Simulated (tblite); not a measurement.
# BSiPH6S (SMILES [SiH3]SBP): GFN2-xTB (GB ε = 2.0, born kernel p16)

Aim: the vertical singlet–triplet gap of BSiPH6S at GFN2-xTB (GB ε = 2.0, born kernel p16), from 2 runs. The job is set up through an ASE script.

The results are computed with tblite 0.8.0.

10 further runs of the same task are left out: 10 set aside as unsound or not needed.

## (1) The structure to begin with

BSiPH6S: 10 atoms, total charge 0, spin state singlet. SMILES: `[SiH3]SBP`. The coordinates come from a GFN2-xTB relaxation. This is one conformer, not always the lowest.

Bond lengths: Si1–S2 2.171 Å, S2–B3 1.761 Å, B3–P4 1.893 Å, Si1–H5 1.457 Å, Si1–H6 1.461 Å, Si1–H7 1.453 Å, B3–H8 1.170 Å, P4–H9 1.380 Å, P4–H10 1.383 Å. Some angles: Si1–S2–B3 107.3°, S2–B3–P4 124.6°, S2–Si1–H5 108.0°, S2–Si1–H6 107.5°, S2–Si1–H7 101.2°, S2–B3–H8 115.9°, P4–B3–H8 119.1°, B3–P4–H9 98.2°, B3–P4–H10 99.5°, H5–Si1–H6 112.1°.

## (2) A single-point energy at GFN2-xTB (GB ε = 2.0, born kernel p16)

script.py

```python
# GFN2-xTB single point with ASE
import json
import numpy as np
from ase.io.zmatrix import parse_zmatrix
from tblite.ase import TBLite
from ase.units import Debye

molecule = parse_zmatrix("""
Si
S 1 2.171407
B 2 1.761231 1 107.28091
P 3 1.892515 2 124.6033 1 1.0895
H 1 1.457058 2 107.96287 3 -48.15244
H 1 1.460531 5 112.09002 2 -118.19599
H 1 1.452962 5 114.39381 6 -130.00193
H 3 1.170089 2 115.94558 1 174.366
H 4 1.379788 3 98.24575 8 36.49622
H 4 1.382745 9 94.29767 3 -100.30721
""")
start = molecule.get_positions()

molecule.calc = TBLite(
    method="GFN2-xTB",
    charge=0,
    accuracy=0.1,
    mixer_damping=0.2,
    spin_polarization=1.0,
    solvation=("gb", 2.0, "p16"),
    verbosity=0,
)
print(f"E: {molecule.get_potential_energy():.6f} eV")
print(f"Dipole: {np.linalg.norm(molecule.get_dipole_moment()) / Debye:.4f} D")
print("Charges:", np.round(molecule.get_charges(), 4))
json.dump(dict(energy=molecule.get_potential_energy(), forces=molecule.get_forces().tolist(), dipole=molecule.get_dipole_moment().tolist(), charges=molecule.get_charges().tolist(),
               symbols=molecule.get_chemical_symbols(), start=start.tolist(), final=molecule.positions.tolist()), open("results.json", "w"))
```

Launch:

```sh
python script.py
```

Output:

```text
E: -321.718723 eV
Dipole: 2.3643 D
Charges: [ 0.5087 -0.4165  0.3104 -0.2812 -0.0405 -0.0479 -0.0441 -0.1124  0.0634
  0.0602]
```

It took 0.52 s on 1 thread of Intel Xeon Platinum 8488C (Sapphire Rapids), shared host.

## (3) The triplet

script.py

```python
import json
import numpy as np
from ase.io.zmatrix import parse_zmatrix
from tblite.ase import TBLite
from ase.units import kcal, mol as mol_
from ase.units import Debye

system = parse_zmatrix("""
Si
S 1 2.171407
B 2 1.761231 1 107.28091
P 3 1.892515 2 124.6033 1 1.0895
H 1 1.457058 2 107.96287 3 -48.15244
H 1 1.460531 5 112.09002 2 -118.19599
H 1 1.452962 5 114.39381 6 -130.00193
H 3 1.170089 2 115.94558 1 174.366
H 4 1.379788 3 98.24575 8 36.49622
H 4 1.382745 9 94.29767 3 -100.30721
""")
start = system.get_positions()

system.calc = TBLite(
    method="GFN2-xTB",
    multiplicity=3,
    accuracy=0.1,
    mixer_damping=0.2,
    spin_polarization=1.0,
    solvation=("gb", 2.0, "p16"),
    verbosity=0,
)
print(f"Potential energy: {system.get_potential_energy() / (kcal / mol_):.6f} kcal/mol")
print(f"Dipole: {np.linalg.norm(system.get_dipole_moment()) / Debye:.4f} D")
for a, q in zip(system, system.get_charges()):
    print(f"{a.symbol}{a.index + 1} {q:+.4f}")
json.dump(dict(energy=system.get_potential_energy(), forces=system.get_forces().tolist(), dipole=system.get_dipole_moment().tolist(), charges=system.get_charges().tolist(),
               symbols=system.get_chemical_symbols(), start=start.tolist(), final=system.positions.tolist()), open("results.json", "w"))
```

Launch:

```sh
python script.py
```

Output:

```text
Potential energy: -7341.069287 kcal/mol
Dipole: 3.4067 D
Si1 +0.4929
S2 -0.3965
B3 +0.1769
P4 -0.0938
H5 -0.0548
H6 -0.0563
H7 -0.0617
H8 -0.0957
H9 +0.0512
H10 +0.0379
```

It took 0.52 s on 1 thread of Intel Xeon Platinum 8488C (Sapphire Rapids), shared host.

## (4) Results

At GFN2-xTB (GB ε = 2.0, born kernel p16):

```
                                        quantity         value
                           singlet: total energy  -11.82295 Eh
                          singlet: dipole moment        2.36 D
               singlet: largest force on an atom    0.235 eV/Å
                           triplet: total energy  -11.69874 Eh
                          triplet: dipole moment        3.41 D
               triplet: largest force on an atom    1.485 eV/Å
vertical energy of the triplet above the singlet      3.380 eV
```

What this shows: At this shape the triplet lies 3.38 eV (78 kcal/mol) above the singlet.
